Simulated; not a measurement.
# Li2InF3: what a guessed cell relaxes into, part 4 of 4

Aim: relax a trial structure of Li2InF3 and see where it ends.

DFT PBE, scalar-relativistic, plane waves, PAW. Earlier steps stand in the parts before.

## Step 6: Changing settings: basis.precision f64, mp_grid.shift [0.5, 0.5, 0.5], eigensolver.kind davidson

input.yaml

```yaml
crystal:
  lattice:
    - [4.3671695326, 0.0, 0.0]
    - [-2.1835847663, 3.7820797579, 0.0]
    - [0.0, 0.0, 10.3506813942]
  atoms:
    - { symbol: Li, position: [0.0, 0.0, 0.3483631611] }
    - { symbol: Li, position: [0.0, 0.0, 0.6516368389] }
    - { symbol: In, position: [0.0, 0.0, 0.0] }
    - { symbol: F, position: [0.3333333333, 0.6666666667, 0.5], spin: 0.46 }
    - { symbol: F, position: [0.6666666667, 0.3333333333, 0.5], spin: 0.46 }
    - { symbol: F, position: [0.0, 0.0, 0.5], spin: 0.46 }
basis:
  ecutwfc: 420
  precision: f64
kpoints:
  mp_grid: { grid: [12, 12, 4], shift: [0.5, 0.5, 0.5] }
hamiltonian:
  xc: pbe
scf:
  occupations: { method: gaussian, width: 0.1 }
  eigensolver: { kind: davidson }
output:
  forces: true
  eigenvalues: true
  stress: true
magnetization:
  spin_polarized: true
```

The run is started by

```
dft run input.yaml --threads 1 --pin off --max-ram 2048MiB --backend cpu --events-out ev --progress --plain --runs-dir out
```

What it wrote:

```text
Warning: crystal.symmetry: narrowed to the stabiliser of the k-point mesh — unitary ops 24 → 8; excluded 16 operations that carry a point of the 12×12×4 mesh (shift [0.5, 0.5, 0.5]) off the mesh (the run samples exactly the mesh kpoints.mp_grid names, as under crystal.symmetry.detect: false, and its converged state has the mesh's symmetry, not the crystal's; ε∞, the Born charges and the force constants of a linear response (`dielectric:` by the response, `phonons.method: dfpt`) are averaged over those of the crystal's operations that the state keeps within a tolerance, where `mesh_tensors`, `unaveraged_element` or `gamma_mean_max_change_ev_ang2` stands beside them; a row that `dielectric.field_direction` solves alone is averaged likewise, with nothing beside; a Γ-centred mesh of equal divisions is mapped onto itself by every operation and keeps the whole group, as does a half-shifted one under kpoints.further_shifts: images)
Warning: RAYON_NUM_THREADS=1 ignored (pool sized by the plan → 1); use --threads N
Engine: dft, aarch64-unknown-linux-gnu
Pseudopotentials: kind: paw
Pseudopotential: Li, paw, valence charge 3, recommended cutoff 420 eV (normal), Li.paw
Pseudopotential: In, paw, valence charge 13, recommended cutoff 420 eV (normal), In.paw
Pseudopotential: F, paw, valence charge 7, recommended cutoff 420 eV (normal), F.paw
Functional definition: PBE
  parameter kappa = 0.804
  parameter beta = 0.06672455060314922
  exchange = pbe_x(kappa = kappa, mu = beta*pi^2/3)
  correlation = pbe_c(beta = beta)
Crystal: 6 atoms, lattice volume = 170.962 Å³
Basis set: ecut = 420 eV, 3365 PW (Γ), exchange–correlation on 60×60×144 points (8 copies of the dense FFT grid, shifted against one another)
Bands: 27, of which v1, the nominal top of the filled ones, is band 20 counted from 1 (19 counted from 0)
Symmetry: 8 space group operations
k-points: 84 of 576
Non-local potential: Li, projectors of the file, l = 0: 3, l = 1: 2, l = 2: 1
Non-local potential: In, projectors of the file, l = 0: 2, l = 1: 2, l = 2: 2, l = 3: 2
Non-local potential: F, projectors of the file, l = 0: 2, l = 1: 2, l = 2: 1
PAW form: soft (Blöchl's): semilocal exchange-correlation on the pseudo side does not see the compensation charge
PAW one-centre angular grid: Li, 110 points (default); XC on 64 Gauss nodes
PAW one-centre angular grid: In, 590 points (default); XC on 64 Gauss nodes
PAW one-centre angular grid: F, 110 points (default); XC on 64 Gauss nodes
Starting moments: Σ|m| = 1.38 μB on 3 of 6 sites
Initial wavefunctions: pseudopotential atomic-orbital guess
Functional: x = pbe(κ = 0.804, μ = 0.2195149727645171), c = pbe(β = 0.06672455060314922)
iter 1 solved again at ethr=5.40e-2 eV; its pass at ethr=1.00e-1 eV (dr2=2.16e1 eV) is discarded
SCF iter   1: F=—  HF=-8433.082661 eV  |F-HF|=—  |Δ(HF+E_count)|=         —  Δρ=6.74e-2 (↑4.25e-2 ↓6.74e-2)  dr2=2.15e1  dr2_m=5.81e-1  M=1.426 μB ∫|m|=1.513 μB  β_m=0.30  ethr=5.40e-2  ⟨swp⟩=2.1  Hψ=23200  notcnv=0
preconditioner: auto → Kerker (q_TF=auto, 2.142 Å⁻¹)  [metal: Δε(μ)=0.004 eV  Ē_g=5.714 eV  σ=0.100 eV  W_gap=0.02  n_scr=36 (ndim 8)  ℏωp=12.7 eV  f_vac=0.117  D(μ)=8.65/eV (n_scr^D=80)]
spin=Collinear: Kerker preconditioning applied to the charge; magnetization (m = ρ↑ − ρ↓) channel mixes plain (no charge-response kernel on spin).
SCF iter   2: F=—  HF=-8431.407416 eV  |F-HF|=—  |Δ(HF+E_count)|=    1.68e0  Δρ=4.88e-2 (↑2.09e-2 ↓4.88e-2)  dr2=2.16e1  dr2_m=7.67e-1  M=0.000 μB ∫|m|=0.218 μB  β_m=0.30  ethr=5.38e-2  ⟨swp⟩=2.0  Hψ=9080  notcnv=0  defer=1
preconditioner: auto → Resta (q_TF=auto, 2.142 Å⁻¹)  ε∞=4.6  [insulator: Δε(μ)=0.398 eV  Ē_g=6.679 eV  σ=0.100 eV  W_gap=0.99  n_scr=36 (ndim 8)  ℏωp=12.7 eV  f_vac=0.123  D(μ)=0.01/eV (n_scr^D=0)  ε∞_Penn≈4.6]
spin=Collinear: Resta preconditioning applied to the charge; magnetization (m = ρ↑ − ρ↓) channel mixes plain (no charge-response kernel on spin).
SCF iter   3: F=—  HF=-8429.760641 eV  |F-HF|=—  |Δ(HF+E_count)|=    1.65e0  Δρ=2.40e-2 (↑1.52e-2 ↓2.40e-2)  dr2=2.80e0  dr2_m=2.17e-1  M=1.120 μB ∫|m|=1.189 μB  β_m=0.30  ethr=5.38e-2  ⟨swp⟩=2.1  Hψ=9085  notcnv=0  defer=9
SCF iter   4: F=—  HF=-8428.968024 eV  |F-HF|=—  |Δ(HF+E_count)|=   7.93e-1  Δρ=3.19e-2 (↑1.07e-2 ↓3.19e-2)  dr2=4.65e0  dr2_m=4.74e-1  M=1.734 μB ∫|m|=1.773 μB  β_m=1.00  ethr=7.00e-3  ⟨swp⟩=5.1  Hψ=12418  notcnv=0  defer=161
SCF iter   5: F=—  HF=-8428.942866 eV  |F-HF|=—  |Δ(HF+E_count)|=   2.52e-2  Δρ=2.68e-2 (↑7.57e-3 ↓2.68e-2)  dr2=2.73e0  dr2_m=3.89e-1  M=0.855 μB ∫|m|=0.972 μB  β_m=0.30  ethr=7.00e-3  ⟨swp⟩=3.6  Hψ=9982  notcnv=0  defer=35
SCF iter   6: F=—  HF=-8428.781662 eV  |F-HF|=—  |Δ(HF+E_count)|=   1.61e-1  Δρ=1.18e-2 (↑2.78e-3 ↓1.18e-2)  dr2=4.97e-1  dr2_m=5.56e-2  M=1.129 μB ∫|m|=1.215 μB  β_m=0.30  ethr=6.83e-3  ⟨swp⟩=2.1  Hψ=9092  notcnv=0  defer=5
SCF iter   7: F=—  HF=-8428.862199 eV  |F-HF|=—  |Δ(HF+E_count)|=   8.05e-2  Δρ=2.17e-2 (↑6.11e-3 ↓2.17e-2)  dr2=1.27e0  dr2_m=1.04e-1  M=1.361 μB ∫|m|=1.425 μB  β_m=0.30  ethr=1.24e-3  ⟨swp⟩=4.4  Hψ=11862  notcnv=0  defer=55
SCF iter   8: F=—  HF=-8428.759557 eV  |F-HF|=—  |Δ(HF+E_count)|=   1.03e-1  Δρ=6.31e-3 (↑2.31e-3 ↓6.31e-3)  dr2=9.05e-2  dr2_m=2.50e-2  M=1.204 μB ∫|m|=1.284 μB  β_m=0.30  ethr=1.24e-3  ⟨swp⟩=3.2  Hψ=10007  notcnv=0  defer=13
SCF iter   9: F=—  HF=-8428.764573 eV  |F-HF|=—  |Δ(HF+E_count)|=   5.02e-3  Δρ=3.11e-3 (↑1.76e-3 ↓3.11e-3)  dr2=1.46e-2  dr2_m=8.46e-3  M=1.253 μB ∫|m|=1.328 μB  β_m=0.30  ethr=2.26e-4  ⟨swp⟩=2.2  Hψ=8676  notcnv=0  defer=24
Mixer restart at iter 9: flushing history
spin-set hold released at iteration 9 (site moments contracting): the magnetisation degrees of freedom join the quasi-Newton model from the next iteration; the mixer history was flushed
SCF iter  10: F=—  HF=-8428.769289 eV  |F-HF|=—  |Δ(HF+E_count)|=   4.72e-3  Δρ=2.70e-3 (↑1.61e-3 ↓2.70e-3)  dr2=1.97e-2  dr2_m=5.42e-3  M=1.317 μB ∫|m|=1.388 μB  β_m=0.38  ethr=3.66e-5  ⟨swp⟩=3.1  Hψ=8538  notcnv=0  defer=19
SCF iter  11: F=—  HF=-8428.774759 eV  |F-HF|=—  |Δ(HF+E_count)|=   5.47e-3  Δρ=2.99e-3 (↑1.24e-3 ↓2.99e-3)  dr2=5.52e-2  dr2_m=3.67e-3  M=1.221 μB ∫|m|=1.301 μB  β_m=0.30  ethr=3.66e-5  ⟨swp⟩=2.7  Hψ=8623  notcnv=0  defer=19
iter 12 solved again at ethr=2.59e-6 eV; its pass at ethr=3.66e-5 eV (dr2=1.04e-3 eV) is discarded
SCF iter  12: F=—  HF=-8428.774711 eV  |F-HF|=—  |Δ(HF+E_count)|=   4.78e-5  Δρ=7.49e-4 (↑5.18e-4 ↓7.49e-4)  dr2=1.06e-3  dr2_m=5.39e-4  M=1.288 μB ∫|m|=1.364 μB  β_m=0.31  ethr=2.59e-6  ⟨swp⟩=4.0  Hψ=16750  notcnv=0  defer=13
SCF iter  13: F=—  HF=-8428.775515 eV  |F-HF|=—  |Δ(HF+E_count)|=   8.04e-4  Δρ=3.10e-4 (↑3.10e-4 ↓2.55e-4)  dr2=5.68e-4  dr2_m=7.36e-5  M=1.297 μB ∫|m|=1.372 μB  β_m=0.58  ethr=2.59e-6  ⟨swp⟩=3.6  Hψ=9610  notcnv=0  defer=10
SCF iter  14: F=—  HF=-8428.775905 eV  |F-HF|=—  |Δ(HF+E_count)|=   3.89e-4  Δρ=1.78e-4 (↑8.99e-5 ↓1.78e-4)  dr2=1.82e-4  dr2_m=1.80e-5  M=1.294 μB ∫|m|=1.370 μB  β_m=0.79  ethr=1.42e-6  ⟨swp⟩=3.1  Hψ=9108  notcnv=0  defer=8
SCF iter  15: F=—  HF=-8428.775984 eV  |F-HF|=—  |Δ(HF+E_count)|=   7.95e-5  Δρ=1.90e-4 (↑5.06e-5 ↓1.90e-4)  dr2=1.49e-4  dr2_m=1.07e-5  M=1.297 μB ∫|m|=1.373 μB  β_m=0.79  ethr=4.56e-7  ⟨swp⟩=3.2  Hψ=8358  notcnv=0  defer=5
SCF iter  16: F=—  HF=-8428.776020 eV  |F-HF|=—  |Δ(HF+E_count)|=   3.52e-5  Δρ=4.11e-5 (↑2.29e-5 ↓4.11e-5)  dr2=1.30e-5  dr2_m=5.14e-7  M=1.305 μB ∫|m|=1.380 μB  β_m=0.89  ethr=3.73e-7  ⟨swp⟩=3.5  Hψ=8602  notcnv=0  defer=4
SCF iter  17: F=—  HF=-8428.775997 eV  |F-HF|=—  |Δ(HF+E_count)|=   2.26e-5  Δρ=2.25e-5 (↑1.47e-5 ↓2.25e-5)  dr2=2.81e-6  dr2_m=1.65e-7  M=1.306 μB ∫|m|=1.382 μB  β_m=0.79  ethr=3.25e-8  ⟨swp⟩=3.7  Hψ=10120  notcnv=0  defer=2
SCF iter  18: F=—  HF=-8428.775998 eV  |F-HF|=—  |Δ(HF+E_count)|=   1.12e-6  Δρ=1.76e-5 (↑4.78e-6 ↓1.76e-5)  dr2=1.52e-6  dr2_m=1.36e-7  M=1.307 μB ∫|m|=1.382 μB  β_m=0.90  ethr=7.01e-9  ⟨swp⟩=3.2  Hψ=8996  notcnv=0  defer=5
SCF iter  19: F=—  HF=-8428.775999 eV  |F-HF|=—  |Δ(HF+E_count)|=   5.17e-7  Δρ=1.29e-5 (↑6.65e-6 ↓1.29e-5)  dr2=5.79e-7  dr2_m=6.08e-8  M=1.308 μB ∫|m|=1.384 μB  β_m=0.76  ethr=3.81e-9  ⟨swp⟩=2.5  Hψ=8130  notcnv=0  defer=1
SCF iter  20: F=—  HF=-8428.775999 eV  |F-HF|=—  |Δ(HF+E_count)|=   2.38e-7  Δρ=5.28e-6 (↑4.22e-6 ↓5.28e-6)  dr2=1.37e-7  dr2_m=2.20e-8  M=1.309 μB ∫|m|=1.384 μB  β_m=0.88  ethr=1.45e-9  ⟨swp⟩=3.0  Hψ=8207  notcnv=0  defer=2
SCF iter  21: F=—  HF=-8428.775999 eV  |F-HF|=—  |Δ(HF+E_count)|=   3.21e-7  Δρ=3.30e-6 (↑2.70e-6 ↓3.30e-6)  dr2=3.28e-8  dr2_m=7.24e-9  M=1.310 μB ∫|m|=1.385 μB  β_m=0.84  ethr=3.44e-10  ⟨swp⟩=4.0  Hψ=9243  notcnv=0  defer=3
SCF iter  22: F=-8428.775999 eV  HF=-8428.775999 eV  |F-HF|=2.12e-9  |Δ(HF+E_count)|=   1.54e-7  Δρ=8.10e-7 (↑7.34e-7 ↓8.10e-7)  dr2=1.34e-9  dr2_m=5.98e-10  M=1.311 μB ∫|m|=1.386 μB  ethr=8.19e-11  ⟨swp⟩=5.0  Hψ=11386  notcnv=0  defer=3
SCF 1 converged in 22 iterations: F = -8428.775999 eV  dr2 = 1.34e-9
  Residual-converged pass: ⟨swp⟩=2.5  Hψ=7107  notcnv=0  max |occ|·‖R‖ = 6.6e-6 eV (tolerance 6.7e-6 eV)  dr2=1.41e-9  dr2_m=5.95e-10  dr2_onsite=1.14e-10  max |Δocc| = 6.6e-7
SCF converged after 22 iterations
Magnetization: 1.3110 μB (20.6555 up, 19.3445 down)
Absolute magnetization: 1.3869 μB (∫|ρ↑−ρ↓|, with the PAW one-centre terms)
Spin contamination: 0.0314 ħ² per cell (⟨S²⟩ above its minimum at these occupations)
Per-site moments (μB) at R_I (Å): [(-0.00048387115001126326, 0.6474371504194825), (-0.00048387115001125676, 0.6474371504194822), (0.01934176518645703, 1.4873908871342676), (0.5618188191423413, 1.040071933417689), (0.5618188191423412, 1.040071933417689), (0.14161339215879734, 0.6474371504194822)]
Free energy (F): -8428.775999 eV
Harris-Foulkes:  -8428.775999 eV  (|F-HF|=2.12e-9)
Internal energy: -8428.755471 eV  (E = F + TS)
E sigma→0 (E₀):  -8428.765735 eV
Entropy (-TS):   -0.020528 eV (-3.421 meV/atom)
Fermi energy:    -0.023455 eV
--- Per-component energies (eV) ---
  E_band       = -493.641323
  E_kinetic    = 893.320108
  E_local      = -5420.559499  (includes V_loc(G=0)·N_el)
  E_nonlocal   = 521.165839
  E_hartree    = 2228.652680
  E_xc         = -471.944940
  E_vxc        = -427.393104  (∫ρ·V_xc dr)
  E_paw        = -4792.203829  (= ΣΔE_a)
  E_vpaw       = -517.483963  (= ΣTr[D̂ρ^β])
  E_aug_tail   = 0.006147  (compensation charges beyond the density's cutoff)
  E_ewald      = -1387.191977
  E_smearing   = -0.020528  (= −TS)
  E_closure    = -0.000000  (closes the sum)
  Σ components = -8428.775999   (vs F -8428.775999, Δ=0.00e0)
--- Forces (eV/Å), atoms counted from 1 ---
  atom   1  Li     0.00000000    -0.00000000     0.00683060
  atom   2  Li     0.00000000     0.00000000    -0.00683060
  atom   3  In     0.00000000     0.00000000     0.00000000
  atom   4  F      0.00118636    -0.00068494     0.00000000
  atom   5  F     -0.00118636     0.00068494     0.00000000
  atom   6  F      0.00000000    -0.00000000     0.00000000
  max |Σ_I F_I| component: 8.67e-19 eV/Å
--- Stress (GPa, compression-positive) ---
        0.004226      -0.001302       0.000000
       -0.001302       0.002722       0.000000
        0.000000       0.000000       0.037159
  P = ⅓ Tr σ = 0.0147 GPa (0.147 kbar)
--- Band table (eV; the first three rows and the last of 168) ---
  k-point 0 ↑: bands = ["-45.0699", "-45.0602", "-21.3423", "-20.4171", "-20.2739", "-15.0493", "-15.0110", "-15.0100", "-14.9729", "-14.9716", "-5.5534", "-3.3225", "-2.9915", "-2.9877", "-2.4959", "-2.4924", "-2.0423", "-1.3931", "-0.6045", "-0.5484", "-0.4932", "2.4902", "3.5664", "3.8977", "5.1013", "6.9997", "7.9673"]
  k-point 1 ↑: bands = ["-45.0699", "-45.0602", "-21.3423", "-20.4171", "-20.2739", "-15.0493", "-15.0110", "-15.0100", "-14.9729", "-14.9716", "-5.5541", "-3.3219", "-2.9914", "-2.9876", "-2.4959", "-2.4923", "-2.0180", "-1.3931", "-0.6242", "-0.5485", "-0.5443", "2.7225", "3.5684", "3.8965", "4.6663", "7.0034", "7.9683"]
  k-point 2 ↑: bands = ["-45.0699", "-45.0602", "-21.2987", "-20.4426", "-20.2997", "-15.0473", "-15.0126", "-15.0105", "-14.9731", "-14.9678", "-5.4125", "-3.2846", "-3.2179", "-3.1348", "-2.2138", "-2.1595", "-2.0459", "-1.4265", "-0.8170", "-0.5836", "-0.3481", "2.4289", "2.8371", "3.6053", "5.1584", "7.0689", "7.3624"]
  k-point 83 ↓: bands = ["-45.0721", "-45.0627", "-20.6093", "-19.7351", "-19.4561", "-15.0345", "-15.0165", "-15.0093", "-14.9706", "-14.9462", "-4.3666", "-3.0221", "-2.9503", "-2.0649", "-1.6431", "-1.2930", "-1.2278", "-0.5681", "-0.3640", "-0.0888", "0.1465", "0.8222", "2.7705", "3.6823", "4.4573", "5.4443", "5.6711"]
```

Wall time 1.8 min (1 thread of Arm Neoverse V1, shared host); peak memory 0.67 GiB.

| run | ending | energy change | pressure (GPa) | gap (eV) | abs. moment (μB) | force (eV/Å) | cycles | time |
| --- | --- | --- | --- | --- | --- | --- | --- | --- |
| step 5 | converged | 0 | 0.0 | 0.00 | 1.40 | 0.00 | - | 4 min |
| variant | converged | 0.0 meV/atom | 0.0 | 0.00 | 1.39 | 0.01 | 22 | 1.8 min |

Changing the arithmetic precision, k-point mesh and solver hardly moves the energy: 0.0 meV/atom.

## Step 7: Outcome

This closing draws on all 4 parts. Changes of volume or cell count from the first structure of part 1.

| quantity | value |
| --- | --- |
| symmetry at the end (tolerance 0.05 Å) | space group P6/mmm (No. 191) |
| conventional cell | a = 4.367 Å, b = 4.367 Å, c = 10.351 Å, α = 90.00°, β = 90.00°, γ = 120.00° |
| volume | 28.49 Å³/atom |
| energy over the elements (uncorrected; H, N, O, F and Cl as molecules) | -0.79 eV/atom |
| gap on the mesh | none (metal) |
| total moment | 1.32 μB/cell |

In words: The space group P6/mmm (No. 191) is kept, and the volume per atom grows by 80.9 % from the first guess. It lies below the elements, which doesn't yet make it stable: competing phases were not computed in this session. No finished test with a distortion of lower symmetry is shown, so the end may be a saddle point. Other magnetic orders were not searched.
